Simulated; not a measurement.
# BClGeH₅N, SMILES N[B](Cl)[GeH3]: an atomisation energy

Program: the Python package of the program (0.2.0).

Contents of `bclgeh5n.xyz`:
```text
9

N     0.50590    1.52750   -0.73730
B     0.81110    0.26440   -0.05690
Cl    2.54340   -0.11860    0.30690
Ge   -0.56010   -1.03380    0.45030
H    -0.05690    1.31730   -1.64030
H    -0.21350    2.09230   -0.12830
H     0.03180   -2.27630    1.14430
H    -1.35290   -1.47580   -0.82850
H    -1.62020   -0.34330    1.47280
```

Run as a notebook:

In [1]:
```python
from collections import Counter

import dft as az

BASIS_SET = 'def2-SVP'
FUNCTIONAL = 'hf'
```

In [2]:
```python
def energy(molecule, charge=0, unpaired=0):
    calc = molecule.calculation().basis(gaussian=BASIS_SET).functional(FUNCTIONAL)
    if charge:
        calc = calc.charge(charge)
    if unpaired:
        calc = calc.spin('collinear', total=unpaired)
    report = calc.run(threads=1, backend='cpu').report
    if report['published_state_doubts']:
        print('  doubts:', report['published_state_doubts'])
    return report['free_energy_ev']
```

In [3]:
```python
bclgeh5n = az.Crystal.molecule_from_extxyz('bclgeh5n.xyz')

# Hund ground states
unpaired = {'N': 3, 'B': 1, 'Cl': 1, 'Ge': 2, 'H': 1}
counts = Counter(site.symbol for site in bclgeh5n.cartesian_sites)
atom_energy = {s: energy(az.Crystal.molecule().atom(s, (0, 0, 0)), 0, unpaired[s]) for s in counts}
whole = energy(bclgeh5n, 0, 0)
for s, e in atom_energy.items():
    print(f'{s:2s} x{counts[s]}  {e:14.5f} eV')
print(f'BClGeH5N: {whole:.5f} eV')
split = sum(counts[s] * e for s, e in atom_energy.items()) - whole
print(f'atomisation energy (no zero-point term): {96.485332 * split:.1f} kJ/mol, {split / sum(counts.values()):.3f} eV an atom')
```
```text
N  x1     -1478.57238 eV
B  x1      -666.69406 eV
Cl x1    -12498.71497 eV
Ge x1    -56465.20607 eV
H  x5       -13.58606 eV
BClGeH5N: -71197.63277 eV
atomisation energy (no zero-point term): 1979.4 kJ/mol, 2.279 eV an atom
```

1979.4 kJ/mol from the electronic energies, without the zero-point term.

Caveats:
- Total energies depend on the basis set; only differences at equal settings carry meaning.
- The geometry is a force-field or estimated start, not a minimum of this method, and the basis set is short of its limit. All parts are taken at fixed geometry, without zero-point energy.
- Hartree-Fock leaves correlation out, so bond, atomisation and ionisation energies come out well too low.
- The whole script took 2.4 s on 1 thread of Arm Neoverse V1, with other jobs on the host, peak memory 0.25 GiB.
